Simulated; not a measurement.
# DyC4: from a guess to a relaxed structure

Aim: relax a trial structure of DyC4 and see where it ends.

Program: an electronic-structure code. Level of theory: DFT PBE, scalar-relativistic, plane waves, PAW; 4f electrons in the core of a trivalent norm-conserving potential. These are calculated values, not measurements.

3 further runs of the same task are left out: 2 that didn't finish, 1 set aside as unsound or not needed.

### Step 1. The starting structure

The structure is cubic, space group Pm-3m (No. 221). The conventional cell has a = 5.583 Å, b = 5.583 Å, c = 5.583 Å, α = 90.00°, β = 90.00°, γ = 90.00°. Dy (site symmetry m-3m) is surrounded by 12 C at 3.95 Å. C (site symmetry 4/mmm) has 10 C at 2.79 to 3.95 Å and 4 Dy at 3.95 Å in its first shell of neighbours. C (site symmetry m-3m) has 6 C at 2.79 Å in its first shell of neighbours.

As a file:

```cif
data_structure
_symmetry_space_group_name_H-M 'P 1'
_symmetry_Int_Tables_number 1
_cell_length_a 5.5826
_cell_length_b 5.5826
_cell_length_c 5.5826
_cell_angle_alpha 90.000
_cell_angle_beta 90.000
_cell_angle_gamma 90.000
_cell_volume 173.99
loop_
_atom_site_label
_atom_site_type_symbol
_atom_site_fract_x
_atom_site_fract_y
_atom_site_fract_z
_atom_site_occupancy
Dy1 Dy 0.00000 0.00000 0.00000 1
C1 C 0.00000 0.50000 0.50000 1
C2 C 0.50000 0.00000 0.50000 1
C3 C 0.50000 0.50000 0.00000 1
C4 C 0.50000 0.50000 0.50000 1
```

Recipe of the guess: random cell by space group and Wyckoff sites (Pm-3m, No. 221). Its size is a rough estimate.

### Step 2. A first look at the guess

Contents of input.yaml:

```yaml
crystal:
  lattice:
    - [5.58262803, 0.0, 0.0]
    - [0.0, 5.58262803, 0.0]
    - [0.0, 0.0, 5.58262803]
  atoms:
    - { symbol: Dy, position: [0.0, 0.0, 0.0] }
    - { symbol: C, position: [0.0, 0.5, 0.5] }
    - { symbol: C, position: [0.5, 0.0, 0.5] }
    - { symbol: C, position: [0.5, 0.5, 0.0] }
    - { symbol: C, position: [0.5, 0.5, 0.5] }
basis:
  ecutwfc: 630
kpoints:
  mp_grid: { grid: [4, 4, 4] }
hamiltonian:
  xc: pbe
  pseudopotentials:
    kind: paw
    paw: { Dy: "pseudopotentials/pbe/nc/lanthanide_3plus/Dy.nc.paw" }
scf:
  occupations: { method: gaussian, width: 0.1 }
  lower_state_search: "off"
output:
  forces: true
  stress: true
  eigenvalues: true
```

Launch:

```bash
> dft run input.yaml --threads 1 --pin off --max-ram 2560MiB --backend cpu --events-out ev --progress --plain --runs-dir out
```

Log, cut to the lines that bear on the results:

```text
Warning: RAYON_NUM_THREADS=1 ignored (pool sized by the plan → 1); use --threads N
Dy: read from a norm-conserving record beside PAW files; such a site has no one-centre terms, and under a hybrid no exact exchange with its core (scaled_semilocal), whatever hamiltonian.pseudopotentials.frozen_core_exchange says
[...]
Pseudopotentials: kind: paw
Pseudopotential: Dy, nc, valence charge 11, recommended cutoff 625.861884 eV (normal), <dir>
Pseudopotential: C, paw, valence charge 4, recommended cutoff 420 eV (normal), C.paw
Functional definition: PBE
[...]
Crystal: 5 atoms, lattice volume = 173.987 Å³
Basis set: ecut = 630 eV, 6235 PW (Γ), exchange–correlation on 96×96×96 points (8 copies of the dense FFT grid, shifted against one another)
Bands: 19, of which v1, the nominal top of the filled ones, is band 14 counted from 1 (13 counted from 0)
Symmetry: 48 space group operations
Space group: Pm-3m (ITA 221), of the structure as read, at distance tolerance 5.6e-5 Å
k-points: 10 of 64
[...]
SCF iter   1: F=—  HF=-2157.338053 eV  |F-HF|=—  |Δ(HF+E_count)|=         —  Δρ=2.53e-2  dr2=1.58e0  ethr=3.10e-3  ⟨swp⟩=5.7  Hψ=960  notcnv=0
[...]
SCF iter   9: F=-2157.116492 eV  HF=-2157.116492 eV  |F-HF|=9.65e-9  |Δ(HF+E_count)|=   2.75e-7  Δρ=3.58e-6  dr2=5.45e-8  ethr=3.70e-10  ⟨swp⟩=11.4  Hψ=1190  notcnv=0
[...]
SCF converged after 9 iterations
Free energy (F): -2157.116492 eV
[...]
E sigma→0 (E₀):  -2157.093557 eV
Entropy (-TS):   -0.045870 eV (-9.174 meV/atom)
Fermi energy:    0.609903 eV
[...]
--- Forces (eV/Å), atoms counted from 1 ---
  atom   1  Dy    -0.00000000     0.00000000    -0.00000000
  atom   2  C      0.00000000    -0.00000000     0.00000000
  atom   3  C     -0.00000000    -0.00000000     0.00000000
  atom   4  C     -0.00000000    -0.00000000     0.00000000
  atom   5  C      0.00000000     0.00000000     0.00000000
[...]
--- Stress (GPa, compression-positive) ---
      -13.994068       0.000000       0.000000
       -0.000000     -13.994068       0.000000
       -0.000000       0.000000     -13.994068
  P = ⅓ Tr σ = -13.9941 GPa (-139.941 kbar)
--- Band table (eV; the first three rows and the last of 10) ---
  k-point 0: bands = ["-49.9531", "-25.4742", "-25.4742", "-25.4742", "-8.8741", "-7.3923", "-7.3923", "-6.3170", "-1.0976", "-1.0976", "-1.0976", "0.7232", "0.9127", "0.9127", "0.9127", "0.9238", "0.9238", "0.9238", "1.4804"]
[...]
```

It took 3.9 s on 1 thread of Arm Neoverse V1, shared host; peak memory 0.39 GiB.

The probe gives pressure -14.0 GPa, largest force 0.00 eV/Å, gap on this mesh none (metal). A guess like this is first relaxed loosely on the coarse mesh.

### Step 3. Rough relaxation on the coarse mesh

input.yaml, as its differences from that of step 2:

```diff
@@ -27 +27,6 @@
   eigenvalues: true
+relax:
+  adjacent_minimum: "off"
+  f_tol: 0.04
+  max_steps: 70
+  cell: { stress_tol: 0.4 }
```

Launch:

```bash
> dft run input.yaml --threads 1 --pin off --max-ram 2560MiB --backend cpu --events-out ev --progress --plain --runs-dir out
```

Log:

```text
Warning: RAYON_NUM_THREADS=1 ignored (pool sized by the plan → 1); use --threads N
Dy: read from a norm-conserving record beside PAW files; such a site has no one-centre terms, and under a hybrid no exact exchange with its core (scaled_semilocal), whatever hamiltonian.pseudopotentials.frozen_core_exchange says
Engine: dft, aarch64-unknown-linux-gnu
Pseudopotentials: kind: paw
Pseudopotential: Dy, nc, valence charge 11, recommended cutoff 625.861884 eV (normal), <dir>
Pseudopotential: C, paw, valence charge 4, recommended cutoff 420 eV (normal), C.paw
Functional definition: PBE
  parameter kappa = 0.804
  parameter beta = 0.06672455060314922
  exchange = pbe_x(kappa = kappa, mu = beta*pi^2/3)
  correlation = pbe_c(beta = beta)
Crystal: 5 atoms, lattice volume = 173.987 Å³
Basis set: ecut = 630 eV, 6235 PW (Γ), exchange–correlation on 96×96×96 points (8 copies of the dense FFT grid, shifted against one another)
Bands: 19, of which v1, the nominal top of the filled ones, is band 14 counted from 1 (13 counted from 0)
Symmetry: 48 space group operations
Space group: Pm-3m (ITA 221), of the structure as read, at distance tolerance 5.6e-5 Å
k-points: 10 of 64
Non-local potential: Dy, projectors of the file, l = 0: 2, l = 1: 2, l = 2: 2, l = 3: 1
Non-local potential: C, projectors of the file, l = 0: 2, l = 1: 2, l = 2: 1
PAW form: soft (Blöchl's): semilocal exchange-correlation on the pseudo side does not see the compensation charge
PAW one-centre angular grid: C, 110 points (default); XC on 64 Gauss nodes
Initial density: superposition of atomic densities (chi_scale 0.1, normalization cell), built separately for each of the 2 bonded fragments (scf.initial_density.interfragment_charge_transfer: auto; true builds it for the cell as a whole; a typed value also counts as a typed key of the start: scf.initial_density.chi_scale says what that changes, if anything)
Initial wavefunctions: pseudopotential atomic-orbital guess
Functional: x = pbe(κ = 0.804, μ = 0.2195149727645171), c = pbe(β = 0.06672455060314922)
SCF iter   1: F=—  HF=-2157.338053 eV  |F-HF|=—  |Δ(HF+E_count)|=         —  Δρ=2.53e-2  dr2=1.58e0  ethr=3.10e-3  ⟨swp⟩=5.7  Hψ=960  notcnv=0
preconditioner: auto → Kerker (q_TF=auto, 2.000 Å⁻¹)  [metal: Δε(μ)=0.049 eV  Ē_g=4.647 eV  σ=0.100 eV  W_gap=0.27  n_scr=26 (ndim 8)  ℏωp=12.3 eV  f_vac=0.000  D(μ)=10.04/eV (n_scr^D=92)]
SCF iter   2: F=—  HF=-2157.155268 eV  |F-HF|=—  |Δ(HF+E_count)|=   1.83e-1  Δρ=9.77e-3  dr2=3.91e-1  ethr=3.10e-3  ⟨swp⟩=3.3  Hψ=411  notcnv=0
SCF iter   3: F=—  HF=-2157.123524 eV  |F-HF|=—  |Δ(HF+E_count)|=   3.17e-2  Δρ=5.87e-3  dr2=1.47e-1  ethr=1.45e-3  ⟨swp⟩=2.2  Hψ=232  notcnv=0
SCF iter   4: F=—  HF=-2157.113989 eV  |F-HF|=—  |Δ(HF+E_count)|=   9.54e-3  Δρ=1.10e-3  dr2=2.49e-3  ethr=5.46e-4  ⟨swp⟩=3.5  Hψ=385  notcnv=0
SCF iter   5: F=—  HF=-2157.116182 eV  |F-HF|=—  |Δ(HF+E_count)|=   2.19e-3  Δρ=4.87e-4  dr2=6.47e-4  ethr=9.23e-6  ⟨swp⟩=3.3  Hψ=351  notcnv=0
SCF iter   6: F=—  HF=-2157.116404 eV  |F-HF|=—  |Δ(HF+E_count)|=   2.22e-4  Δρ=1.44e-4  dr2=6.28e-5  ethr=2.40e-6  ⟨swp⟩=2.9  Hψ=322  notcnv=0
SCF iter   7: F=—  HF=-2157.116489 eV  |F-HF|=—  |Δ(HF+E_count)|=   8.43e-5  Δρ=3.92e-5  dr2=6.53e-6  ethr=2.33e-7  ⟨swp⟩=2.9  Hψ=334  notcnv=0
SCF iter   8: F=—  HF=-2157.116492 eV  |F-HF|=—  |Δ(HF+E_count)|=   3.29e-6  Δρ=1.30e-5  dr2=6.93e-7  ethr=2.42e-8  ⟨swp⟩=2.6  Hψ=305  notcnv=0
SCF iter   9: F=-2157.116492 eV  HF=-2157.116492 eV  |F-HF|=9.65e-9  |Δ(HF+E_count)|=   2.75e-7  Δρ=3.58e-6  dr2=5.45e-8  ethr=3.70e-10  ⟨swp⟩=11.4  Hψ=1190  notcnv=0
SCF 1 converged in 9 iterations: F = -2157.116492 eV  dr2 = 5.45e-8
relax step   1: F+E_penalty+E_count = -2157.11649223 eV  Δ(F+E_penalty+E_count) = +0.000e0 eV  max|allowed force component| = 6.124e-30 eV/Å  Δτ_max = 0.0000 Å  P = -13.994 GPa  Ω = 173.987 Å³  (9 SCF iters, dr2 threshold 1.00e-7 eV, accepted)
Crystal: 5 atoms, lattice volume = 149.761 Å³
Basis set: ecut = 630 eV, 5449 PW (Γ), exchange–correlation on 96×96×96 points (8 copies of the dense FFT grid, shifted against one another)
Initial density: handed on by an earlier stage of this run
Initial wavefunctions: those handed on with the density
iter 1 solved again at ethr=2.83e-4 eV; its pass at ethr=3.10e-3 eV (dr2=7.65e-2 eV) is discarded
SCF iter   1: F=—  HF=-2159.485031 eV  |F-HF|=—  |Δ(HF+E_count)|=         —  Δρ=4.60e-3  dr2=7.82e-2  ethr=2.83e-4  ⟨swp⟩=1.9  Hψ=1597  notcnv=0
preconditioner: auto → Kerker (q_TF=auto, 2.051 Å⁻¹)  [metal: Δε(μ)=0.073 eV  Ē_g=4.805 eV  σ=0.100 eV  W_gap=0.39  n_scr=26 (ndim 8)  ℏωp=13.2 eV  f_vac=0.000  D(μ)=6.24/eV (n_scr^D=56)]
SCF iter   2: F=—  HF=-2159.475207 eV  |F-HF|=—  |Δ(HF+E_count)|=   9.82e-3  Δρ=1.45e-3  dr2=4.18e-3  ethr=2.83e-4  ⟨swp⟩=2.4  Hψ=276  notcnv=0
SCF iter   3: F=—  HF=-2159.475638 eV  |F-HF|=—  |Δ(HF+E_count)|=   4.30e-4  Δρ=6.78e-4  dr2=5.77e-4  ethr=1.55e-5  ⟨swp⟩=2.9  Hψ=340  notcnv=0
SCF iter   4: F=—  HF=-2159.475954 eV  |F-HF|=—  |Δ(HF+E_count)|=   3.16e-4  Δρ=1.66e-4  dr2=4.50e-5  ethr=2.14e-6  ⟨swp⟩=2.7  Hψ=308  notcnv=0
SCF iter   5: F=—  HF=-2159.476023 eV  |F-HF|=—  |Δ(HF+E_count)|=   6.85e-5  Δρ=8.27e-5  dr2=2.27e-5  ethr=1.67e-7  ⟨swp⟩=3.3  Hψ=333  notcnv=0
SCF iter   6: F=—  HF=-2159.476023 eV  |F-HF|=—  |Δ(HF+E_count)|=   6.17e-7  Δρ=3.24e-5  dr2=2.92e-6  ethr=8.41e-8  ⟨swp⟩=1.9  Hψ=243  notcnv=0
SCF iter   7: F=-2159.476024 eV  HF=-2159.476024 eV  |F-HF|=1.85e-7  |Δ(HF+E_count)|=   6.25e-7  Δρ=1.33e-5  dr2=4.04e-7  ethr=1.85e-9  ⟨swp⟩=9.4  Hψ=1039  notcnv=0
SCF 2 converged in 7 iterations: F = -2159.476024 eV  dr2 = 4.04e-7
relax step   2: F+E_penalty+E_count = -2159.47602374 eV  Δ(F+E_penalty+E_count) = -2.360e0 eV  max|allowed force component| = 6.732e-30 eV/Å  Δτ_max = 0.0000 Å  P = -17.311 GPa  Ω = 149.761 Å³  energy of the carried Pulay correction = +3.195e-3 eV  (7 SCF iters, dr2 threshold 5.00e-7 eV, accepted)
Crystal: 5 atoms, lattice volume = 127.896 Å³
Basis set: ecut = 630 eV, 4625 PW (Γ), exchange–correlation on 96×96×96 points (8 copies of the dense FFT grid, shifted against one another)
iter 1 solved again at ethr=2.93e-4 eV; its pass at ethr=3.10e-3 eV (dr2=7.92e-2 eV) is discarded
SCF iter   1: F=—  HF=-2162.101075 eV  |F-HF|=—  |Δ(HF+E_count)|=         —  Δρ=4.89e-3  dr2=8.00e-2  ethr=2.93e-4  ⟨swp⟩=1.5  Hψ=1583  notcnv=0
preconditioner: auto → Resta (q_TF=auto, 2.105 Å⁻¹)  ε∞=8.8  [insulator: Δε(μ)=0.114 eV  Ē_g=5.128 eV  σ=0.100 eV  W_gap=0.57  n_scr=18 (ndim 8)  ℏωp=14.3 eV  f_vac=0.000  D(μ)=4.70/eV (n_scr^D=32)  ε∞_Penn≈8.8]
SCF iter   2: F=—  HF=-2162.088561 eV  |F-HF|=—  |Δ(HF+E_count)|=   1.25e-2  Δρ=1.46e-3  dr2=3.53e-3  ethr=2.93e-4  ⟨swp⟩=2.6  Hψ=290  notcnv=0
SCF iter   3: F=—  HF=-2162.088876 eV  |F-HF|=—  |Δ(HF+E_count)|=   3.14e-4  Δρ=7.04e-4  dr2=3.76e-4  ethr=1.31e-5  ⟨swp⟩=2.9  Hψ=346  notcnv=0
SCF iter   4: F=—  HF=-2162.089084 eV  |F-HF|=—  |Δ(HF+E_count)|=   2.09e-4  Δρ=1.61e-4  dr2=3.38e-5  ethr=1.39e-6  ⟨swp⟩=2.5  Hψ=327  notcnv=0
SCF iter   5: F=—  HF=-2162.089086 eV  |F-HF|=—  |Δ(HF+E_count)|=   1.62e-6  Δρ=6.68e-5  dr2=7.95e-6  ethr=1.25e-7  ⟨swp⟩=2.9  Hψ=330  notcnv=0
SCF iter   6: F=—  HF=-2162.089087 eV  |F-HF|=—  |Δ(HF+E_count)|=   1.45e-6  Δρ=2.42e-5  dr2=1.01e-6  ethr=2.94e-8  ⟨swp⟩=2.9  Hψ=347  notcnv=0
SCF iter   7: F=-2162.089087 eV  HF=-2162.089087 eV  |F-HF|=6.35e-8  |Δ(HF+E_count)|=   2.79e-7  Δρ=8.70e-6  dr2=1.18e-7  ethr=1.85e-9  ⟨swp⟩=7.9  Hψ=977  notcnv=0
SCF 3 converged in 7 iterations: F = -2162.089087 eV  dr2 = 1.18e-7
relax step   3: F+E_penalty+E_count = -2162.08908742 eV  Δ(F+E_penalty+E_count) = -2.613e0 eV  max|allowed force component| = 1.594e-30 eV/Å  Δτ_max = 0.0000 Å  P = -21.052 GPa  Ω = 127.896 Å³  energy of the carried Pulay correction = +6.522e-3 eV  (7 SCF iters, dr2 threshold 5.00e-7 eV, accepted)
[... 11 lines left out ...]
relax step   4: F+E_penalty+E_count = -2164.90365587 eV  Δ(F+E_penalty+E_count) = -2.815e0 eV  max|allowed force component| = 4.681e-30 eV/Å  Δτ_max = 0.0000 Å  P = -24.891 GPa  Ω = 108.270 Å³  energy of the carried Pulay correction = +9.947e-3 eV  (6 SCF iters, dr2 threshold 5.00e-7 eV, accepted)
[... 12 lines left out ...]
relax step   5: F+E_penalty+E_count = -2167.81178909 eV  Δ(F+E_penalty+E_count) = -2.908e0 eV  max|allowed force component| = 2.222e-30 eV/Å  Δτ_max = 0.0000 Å  P = -28.145 GPa  Ω = 90.762 Å³  energy of the carried Pulay correction = +1.342e-2 eV  (7 SCF iters, dr2 threshold 5.00e-7 eV, accepted)
[... 12 lines left out ...]
relax step   6: F+E_penalty+E_count = -2170.61672128 eV  Δ(F+E_penalty+E_count) = -2.805e0 eV  max|allowed force component| = 1.019e-30 eV/Å  Δτ_max = 0.0000 Å  P = -29.135 GPa  Ω = 75.251 Å³  energy of the carried Pulay correction = +1.687e-2 eV  (7 SCF iters, dr2 threshold 5.00e-7 eV, accepted)
[... 12 lines left out ...]
relax step   7: F+E_penalty+E_count = -2172.95331396 eV  Δ(F+E_penalty+E_count) = -2.337e0 eV  max|allowed force component| = 3.142e-30 eV/Å  Δτ_max = 0.0000 Å  P = -24.081 GPa  Ω = 61.616 Å³  energy of the carried Pulay correction = +2.022e-2 eV  (6 SCF iters, dr2 threshold 5.00e-7 eV, accepted)
[... 11 lines left out ...]
relax step   8: F+E_penalty+E_count = -2174.24980848 eV  Δ(F+E_penalty+E_count) = -1.296e0 eV  max|allowed force component| = 2.682e-30 eV/Å  Δτ_max = 0.0000 Å  P = -7.472 GPa  Ω = 49.737 Å³  energy of the carried Pulay correction = +2.333e-2 eV  (6 SCF iters, dr2 threshold 5.00e-7 eV, accepted)
[... 12 lines left out ...]
relax step   9: F+E_penalty+E_count = -2174.31137652 eV  Δ(F+E_penalty+E_count) = -6.157e-2 eV  max|allowed force component| = 1.381e-30 eV/Å  Δτ_max = 0.0000 Å  P = -0.226 GPa  Ω = 47.308 Å³  energy of the carried Pulay correction = +2.399e-2 eV  (6 SCF iters, dr2 threshold 5.00e-7 eV, accepted)
Basis set: ecut = 630 eV, 1743 PW (Γ), exchange–correlation on 60×60×60 points (8 copies of the dense FFT grid, shifted against one another)
Initial wavefunctions: pseudopotential atomic-orbital guess (no wavefunctions were taken with the density)
iter 1 solved again at ethr=9.53e-7 eV; its pass at ethr=3.10e-3 eV (dr2=2.57e-4 eV) is discarded
SCF iter   1: F=—  HF=-2174.308528 eV  |F-HF|=—  |Δ(HF+E_count)|=         —  Δρ=2.45e-4  dr2=1.73e-6  ethr=9.53e-7  ⟨swp⟩=4.8  Hψ=1657  notcnv=0
preconditioner: auto → Resta (q_TF=auto, 2.485 Å⁻¹)  ε∞=5.3  [insulator: Δε(μ)=0.281 eV  Ē_g=13.049 eV  σ=0.100 eV  W_gap=0.63  n_scr=18 (ndim 8)  ℏωp=27.0 eV  f_vac=0.000  D(μ)=2.88/eV (n_scr^D=26)  ε∞_Penn≈5.3]
SCF iter   2: F=—  HF=-2174.308543 eV  |F-HF|=—  |Δ(HF+E_count)|=   1.51e-5  Δρ=1.27e-4  dr2=4.63e-7  ethr=6.41e-9  ⟨swp⟩=3.1  Hψ=396  notcnv=0
iter 3 did not close the SCF: its close was put off for the readings that it lacked (scf_convergence_deferred on its scf_iter line)
SCF iter   3: F=-2174.308550 eV  HF=-2174.308550 eV  |F-HF|=1.16e-10  |Δ(HF+E_count)|=   7.20e-6  Δρ=2.92e-6  dr2=2.43e-9  ethr=1.71e-9  ⟨swp⟩=2.7  Hψ=357  notcnv=0
iter 4 did not close the SCF: its close was put off for the readings that it lacked (scf_convergence_deferred on its scf_iter line)
SCF iter   4: F=-2174.308550 eV  HF=-2174.308550 eV  |F-HF|=1.27e-11  |Δ(HF+E_count)|=   1.89e-9  Δρ=6.11e-7  dr2=1.13e-10  ethr=8.99e-12  ⟨swp⟩=3.6  Hψ=435  notcnv=0
iter 5 did not close the SCF: its close was put off for the readings that it lacked (scf_convergence_deferred on its scf_iter line)
SCF iter   5: F=-2174.308550 eV  HF=-2174.308550 eV  |F-HF|=1.36e-12  |Δ(HF+E_count)|=  3.14e-11  Δρ=1.21e-7  dr2=3.95e-12  ethr=1.00e-12  ⟨swp⟩=2.3  Hψ=275  notcnv=0
SCF iter   6: F=-2174.308550 eV  HF=-2174.308550 eV  |F-HF|=4.55e-13  |Δ(HF+E_count)|=  2.73e-12  Δρ=2.90e-8  dr2=2.81e-13  ethr=1.00e-12  ⟨swp⟩=4.2  Hψ=806  notcnv=0
SCF 10 converged in 6 iterations: F = -2174.308550 eV  dr2 = 2.81e-13
relax step  10: F+E_penalty+E_count = -2174.30855013 eV  Δ(F+E_penalty+E_count) = +2.826e-3 eV  max|allowed force component| = 1.860e-30 eV/Å  Δτ_max = 0.0000 Å  P = -0.267 GPa  Ω = 47.308 Å³  stress off target by 2.67e-1 GPa  SCF on the basis re-selected at this cell (its energy is not comparable with the rows above)  (6 SCF iters)
basis re-selected at this cell: Δ(F+E_penalty+E_count) = +2.826e-3 eV, ΔP = -0.041 GPa vs the last step (what re-selecting the basis moved, of the pressure what is left beyond the Pulay correction that the steps carried, after the strain that the cell walked since its last selection, with what the two solves' SCF thresholds leave and, on support functions, any second-order correction that the steps lacked; it is no measure of the basis error at this ecutwfc). The dense FFT grid was sized anew with the basis: this SCF ran on 30×30×30 points, the steps before it on 48×48×48, so part of this shift can come from that change (see relax.cell in the input reference). This SCF's stress stands 2.67e-1 GPa from its target on what of the cell is left free (relax.cell.stress_tol is 4.00e-1 GPa) and its largest allowed force component is 1.86e-30 eV/Å (relax.f_tol is 4.00e-2 eV/Å): within both
SCF converged after 6 iterations
Free energy (F): -2174.308550 eV
Harris-Foulkes:  -2174.308550 eV  (|F-HF|=4.55e-13)
Internal energy: -2174.294173 eV  (E = F + TS)
E sigma→0 (E₀):  -2174.301361 eV
Entropy (-TS):   -0.014377 eV (-2.875 meV/atom)
Fermi energy:    13.009386 eV
--- Per-component energies (eV) ---
  E_band       = 6.819682
  E_kinetic    = 623.203438
  E_local      = -568.238922  (includes V_loc(G=0)·N_el)
  E_nonlocal   = 134.646347
  E_hartree    = 136.852185
  E_xc         = -487.799960
  E_vxc        = -436.437683  (∫ρ·V_xc dr)
  E_paw        = -391.742522  (= ΣΔE_a)
  E_vpaw       = -20.057870  (= ΣTr[D̂ρ^β])
  E_aug_tail   = 0.000002  (compensation charges beyond the density's cutoff)
  E_ewald      = -1621.214740
  E_smearing   = -0.014377  (= −TS)
  E_closure    = -0.000000  (closes the sum)
  Σ components = -2174.308550   (vs F -2174.308550, Δ=0.00e0)
--- Forces (eV/Å), atoms counted from 1 ---
  atom   1  Dy    -0.00000000    -0.00000000    -0.00000000
  atom   2  C      0.00000000    -0.00000000     0.00000000
  atom   3  C     -0.00000000     0.00000000     0.00000000
  atom   4  C      0.00000000    -0.00000000     0.00000000
  atom   5  C      0.00000000    -0.00000000     0.00000000
  max |Σ_I F_I| component: 3.75e-30 eV/Å
--- Stress (GPa, compression-positive) ---
       -0.266987       0.000000      -0.000000
        0.000000      -0.266987       0.000000
       -0.000000       0.000000      -0.266987
  P = ⅓ Tr σ = -0.2670 GPa (-2.670 kbar)
--- Band table (eV; the first three rows and the last of 10) ---
  k-point 0: bands = ["-32.9545", "-8.8292", "-8.8292", "-8.8292", "-4.0268", "4.8613", "4.8613", "5.5790", "5.5790", "5.5790", "9.7805", "13.5401", "13.5401", "13.5401", "14.6256", "14.6256", "14.6256", "16.6627", "16.6627"]
  k-point 1: bands = ["-32.9451", "-9.1704", "-8.7939", "-8.7939", "-3.3392", "2.2490", "5.2077", "5.5889", "5.5889", "7.6191", "11.4760", "11.9126", "12.5195", "12.5195", "13.7011", "13.7677", "13.7677", "17.7141", "17.7613"]
  k-point 2: bands = ["-32.9357", "-9.4684", "-8.7582", "-8.7582", "-2.3814", "0.5222", "5.5793", "5.5793", "5.6673", "8.9191", "10.0819", "12.3219", "12.3219", "12.4565", "12.6779", "12.6779", "15.4894", "17.7267", "18.0531"]
  k-point 9: bands = ["-32.8996", "-9.1390", "-9.1390", "-9.1390", "-0.9807", "1.2934", "1.2934", "1.2934", "9.5868", "9.5868", "9.5868", "15.2146", "15.2146", "16.2123", "16.2123", "16.2123", "16.2689", "16.2689", "16.2689"]
--- Relaxed structure (9 steps of the walk, 9 accepted, 1 SCFs on fresh bases) ---
  F+E_penalty+E_count = -2174.30855013 eV   max|allowed force component| = 1.860e-30 eV/Å   (the final SCF, on the basis selected at the relaxed cell)
  cell:  # Å, volume = 47.3083 Å³
    - [3.6166996193945193, 1.0472244072605592e-33, -4.237045877651918e-33]
    - [1.0472244072605592e-33, 3.6166996193945202, -5.135813185032629e-34]
    - [-4.7506271961551806e-33, -1.0271626370065257e-33, 3.6166996193945193]
  atoms:
    - { symbol: Dy, position: [-3.5648579817702196e-35, 2.0663239309673794e-36, -2.8748854691730572e-37] }
    - { symbol: C, position: [5.677898801609701e-36, 0.5, 0.5] }
    - { symbol: C, position: [0.5, 1.6171230764042983e-36, 0.5] }
    - { symbol: C, position: [0.5, 0.5, 7.905935040216895e-37] }
    - { symbol: C, position: [0.5, 0.5, 0.5] }
```

Run time: 39 s. Hardware: 1 thread of Arm Neoverse V1, shared host; peak memory 0.42 GiB.

The steps of the relaxation:

```csv
step,energy from step 1 (eV/cell),largest force component (eV/Å),pressure (GPa),volume (Å³)
1,0.0000,0.0000,-13.99,173.99
2,-2.3595,0.0000,-17.31,149.76
3,-4.9726,0.0000,-21.05,127.90
4,-7.7872,0.0000,-24.89,108.27
5,-10.6953,0.0000,-28.15,90.76
6,-13.5002,0.0000,-29.14,75.25
7,-15.8368,0.0000,-24.08,61.62
8,-17.1333,0.0000,-7.47,49.74
9,-17.1949,0.0000,-0.23,47.31
10,-17.1921,0.0000,-0.27,47.31
```

Step 1 is the start. Step 10 repeats the geometry before it on a plane-wave basis chosen anew for that cell, so its energy need not be comparable with the rows above.

|  | before | after | change |
| --- | --- | --- | --- |
| a (Å) | 5.583 | 3.617 | -35.2 % |
| b (Å) | 5.583 | 3.617 | -35.2 % |
| c (Å) | 5.583 | 3.617 | -35.2 % |
| volume (Å³/atom) | 34.80 | 9.46 | -72.8 % |
| shortest distance (Å) | 2.791 | 1.808 | -35.2 % |
| space group (0.01 Å) | Pm-3m | Pm-3m | same |

Forces and stress were held to the start's 48 operations: a distortion of lower symmetry was not tested.

(Part 1 of 2 ends here.)
